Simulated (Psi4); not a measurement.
**BBr2F (dibromofluoroborane): BLYP/cc-pVDZ**

What is the vertical singlet–triplet gap of BBr2F (dibromofluoroborane) at BLYP/cc-pVDZ? 

Program for the calculation: Psi4 1.11.

1 further run of the same task is left out (it didn't finish).

## (1) The molecule

BBr2F has 4 atoms, charge 0, and is taken as a singlet. SMILES: `FB(Br)Br`. The shape is that of a PBE0-D4/def2-TZVP optimisation.

Bond lengths: F1–B2 1.307 Å, B2–Br3 1.901 Å, B2–Br4 1.901 Å. Angles: F1–B2–Br3 119.1°, F1–B2–Br4 119.1°, Br3–B2–Br4 121.7°.

## (2) A single-point energy at BLYP/cc-pVDZ

run_ase.py

```python
import numpy as np
from ase.calculators.psi4 import Psi4
from ase import Atoms

a = Atoms(['F', 'B', 'Br', 'Br'], positions=[
    [1.316550, 0.465960, 0.364370],
    [0.123960, 0.043770, 0.034160],
    [-0.483040, -1.629420, 0.701450],
    [-0.957470, 1.119690, -1.099980],
])
calc = Psi4(atoms=a, method='blyp', basis='cc-pVDZ', memory='2200MB', num_threads=1, charge=0, multiplicity=1, label='psi4-calc')
calc.psi4.set_options({'puream': True, 'e_convergence': 1e-09, 'd_convergence': 1e-08, 'scf_type': 'pk', 'dft_radial_points': 99, 'dft_spherical_points': 590})
a.calc = calc

print(f'energy: {a.get_potential_energy():.6f} eV')
```

Started as:

```sh
$ python run_ase.py
```

psi4-calc.dat:

```text
[...]
  Running in c1 symmetry.
[...]
  Nuclear repulsion =  430.663016420337158
[...]
  Multiplicity = 1
[...]
  Nalpha       = 42
  Nbeta        = 42
[...]
    Number of basis functions: 82
[...]
   @RKS iter   1: -5272.81069672835747   -2.40226e+00   1.11750e-02 DIIS/ADIIS
[...]
   @RKS iter  11: -5273.11030898619447    2.72848e-12   1.43991e-09 DIIS
[...]
    Orbital Energies [Eh]
    ---------------------
    Doubly Occupied:
       1A   -481.168947     2A   -481.168945     3A    -61.869544
       4A    -61.869542     5A    -55.795123     6A    -55.795120
       7A    -55.793088     8A    -55.793086     9A    -55.792297
      10A    -55.792295    11A    -24.346850    12A     -8.426933
      13A     -8.426898    14A     -6.683405    15A     -6.306473
      16A     -6.306470    17A     -6.298804    18A     -6.298800
      19A     -6.296240    20A     -6.296236    21A     -2.510065
      22A     -2.510060    23A     -2.508232    24A     -2.508228
      25A     -2.506387    26A     -2.506373    27A     -2.500632
      28A     -2.500629    29A     -2.500508    30A     -2.500505
      31A     -1.144117    32A     -0.743316    33A     -0.719317
      34A     -0.513613    35A     -0.435294    36A     -0.428205
[...]
  @RKS Final Energy: -5273.11030898619447
   => Energetics <=
    Nuclear Repulsion Energy =            430.6630164203371578
    One-Electron Energy =               -8194.0619666165694071
    Two-Electron Energy =                2687.4688503818570098
    DFT Exchange-Correlation Energy =    -197.1802091718187739
    Empirical Dispersion Energy =           0.0000000000000000
    VV10 Nonlocal Energy =                  0.0000000000000000
    Total Energy =                      -5273.1103089861944682
[...]
 Multipole Moments:
 ------------------------------------------------------------------------------------
     Multipole            Electronic (a.u.)      Nuclear  (a.u.)        Total (a.u.)
 ------------------------------------------------------------------------------------
 L = 1.  Multiply by 2.5417464519 to convert [e a0] to [Debye]
 Dipole X            :         -2.1300385            2.0637667           -0.0662718
 Dipole Y            :         -0.7538898            0.7303475           -0.0235424
 Dipole Z            :         -0.5894773            0.5710683           -0.0184090
 Magnitude           :                                                    0.0726986
[...]
```

On the terminal:

```text
energy: -143488.640167 eV
```

It took 30 s on 1 thread of AMD EPYC 7R43 (Zen 3), shared host; peak memory 0.97 GiB.

## (3) The triplet: energy and gradient at UBLYP/cc-pVDZ

bbr2f.xyz

```xyz
4
BBr2F
F      1.316550     0.465960     0.364370
B      0.123960     0.043770     0.034160
Br    -0.483040    -1.629420     0.701450
Br    -0.957470     1.119690    -1.099980
```

run.py

```python
import psi4

psi4.set_memory('2200 MB')
psi4.set_num_threads(1)
psi4.core.set_output_file('bbr2f.out', False)

with open('bbr2f.xyz') as f:
    atoms = ''.join(f.readlines()[2:])
mol = psi4.geometry('0 3\n' + atoms + 'symmetry c1')

psi4.set_options({
    'reference': 'uks',
    'puream': True,
    'e_convergence': 1e-09,
    'd_convergence': 1e-08,
    'scf_type': 'pk',
    'dft_radial_points': 99,
    'dft_spherical_points': 590,
    'maxiter': 100,
})

e_tot, wfn = psi4.gradient('blyp/cc-pVDZ', return_wfn=True)
psi4.oeprop(wfn, 'DIPOLE', 'LOWDIN_CHARGES', 'WIBERG_LOWDIN_INDICES')
print('gradient / Eh bohr^-1')
print(e_tot.np.round(6))
print(f'energy = {wfn.energy():.10f} Eh')
```

Started as:

```sh
$ python run.py
```

bbr2f.out, shortened:

```text
[...]
  Running in c1 symmetry.
[...]
  Nuclear repulsion =  430.663016420337158
[...]
  Multiplicity = 3
[...]
  Nalpha       = 43
  Nbeta        = 41
[...]
    Number of basis functions: 82
[...]
   @UKS iter   1: -5272.61351070833916   -2.20507e+00   1.09195e-02 ADIIS/DIIS
[...]
   @UKS iter  15: -5272.91038136473890   -1.81899e-12   1.95264e-09 DIIS
[...]
   @S^2 Observed:                2.002977800E+00
[...]
  @UKS Final Energy: -5272.91038136473890
   => Energetics <=
    Nuclear Repulsion Energy =            430.6630164203371578
    One-Electron Energy =               -8192.6998426627706067
    Two-Electron Energy =                2686.3109056332286855
    DFT Exchange-Correlation Energy =    -197.1844607555343032
    Empirical Dispersion Energy =           0.0000000000000000
    VV10 Nonlocal Energy =                  0.0000000000000000
    Total Energy =                      -5272.9103813647388961
[...]
  -Total Gradient:
     Atom            X                  Y                   Z
    ------   -----------------  -----------------  -----------------
       1       -0.071081998777    -0.025178764461    -0.019703493785
       2        0.028681205950     0.010194363561     0.008014439699
       3        0.017413221021     0.029474184670    -0.008556641776
       4        0.024995818020    -0.014486797420     0.020248082509
[...]
 Multipole Moments:
 ------------------------------------------------------------------------------------
     Multipole            Electronic (a.u.)      Nuclear  (a.u.)        Total (a.u.)
 ------------------------------------------------------------------------------------
 L = 1.  Multiply by 2.5417464519 to convert [e a0] to [Debye]
 Dipole X            :         -2.6482252            2.0637667           -0.5844584
 Dipole Y            :         -0.9369375            0.7303475           -0.2065900
 Dipole Z            :         -0.7324140            0.5710683           -0.1613456
 Magnitude           :                                                    0.6405494
[...]
```

Standard output:

```text
gradient / Eh bohr^-1
[[-0.071082 -0.025179 -0.019703]
 [ 0.028681  0.010194  0.008014]
 [ 0.017413  0.029474 -0.008557]
 [ 0.024996 -0.014487  0.020248]]
energy = -5272.9103813647 Eh
```

Wall time 2.2 min (1 thread of AMD EPYC 7R43 (Zen 3), shared host); peak memory 0.93 GiB.

## (4) Results

At BLYP/cc-pVDZ:

```
                                        quantity           value
                           singlet: total energy  -5273.11031 Eh
                          singlet: dipole moment          0.18 D
                            singlet: HOMO energy        -6.89 eV
                            singlet: LUMO energy        -1.80 eV
                          singlet: HOMO–LUMO gap         5.09 eV
                           triplet: total energy  -5272.91038 Eh
                          triplet: dipole moment          1.63 D
     triplet: HOMO energy (highest over α and β)        -1.44 eV
                                   triplet: ⟨S²⟩           2.003
               triplet: largest force on an atom      4.008 eV/Å
vertical energy of the triplet above the singlet        5.440 eV
```

In words: At this shape the triplet lies 5.44 eV (525 kJ/mol) above the singlet.
